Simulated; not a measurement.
**NaCl: a line through a two-coordinate scan**

Method: DFT LDA, scalar-relativistic, plane waves, PAW.

### 1 Starting point

The structure is cubic, space group Pm-3m (No. 221). Conventional cell: a = 3.370 Å, b = 3.370 Å, c = 3.370 Å, α = 90.00°, β = 90.00°, γ = 90.00°. Around Na (site symmetry m-3m) lie 8 Cl at 2.92 Å. Cl (site symmetry m-3m) is surrounded by 8 Na at 2.92 Å.

Coordinates:

```
Na Cl
1.0
     3.36971    0.00000    0.00000
     0.00000    3.36971    0.00000
     0.00000    0.00000    3.36971
Na Cl
1 1
Cartesian
  0.0000 0.0000 0.0000
  1.6849 1.6849 1.6849
```

It goes back to a database entry, which need not be the stable form.

It is the result of an earlier relaxation at this level (volume 19.13 Å³/atom; gap on the mesh: 4.00 eV).

### 2 The scan

The energy is mapped over two homogeneous strains (x along [1 0 0], y along [0 1 0], z along [0 0 1] of the conventional cell).

The axes are (1) strain +e along x and -e along y: 9 values from −15.00 %; (2) strain +e along z and -e/2 along x and y: 9 values from −4 to 4 %.

Nothing else is relaxed (symmetry fixes all fractional coordinates). Energies count from the relaxed crystal. Points are written as (first, second).

### 3 The run at (−3.75 %, −4 %)

input.yaml reads:

```yaml
crystal:
  lattice:
    - [3.3107440207, 0.0, 0.0]
    - [0.0, 3.5634725719, 0.0]
    - [0.0, 0.0, 3.2349254554]
  atoms:
    - { symbol: Na, position: [0.0, 0.0, 0.0] }
    - { symbol: Cl, position: [0.5, 0.5, 0.5] }
basis:
  ecutwfc: 340.0
kpoints:
  mp_grid: { grid: [8, 8, 8] }
hamiltonian:
  xc: lda
scf:
  occupations: { method: gaussian, width: 0.05 }
output:
  forces: true
  stress: true
  eigenvalues: true
```

Launch:

```
$ dft run input.yaml --threads 1 --pin off --max-ram 2048MiB --backend cpu --events-out ev --progress --plain --runs-dir out
```

What time and memory should one allow on 1 thread of Arm Neoverse V2, shared host?

About 1.7 s, with a peak of 0.3 GiB.
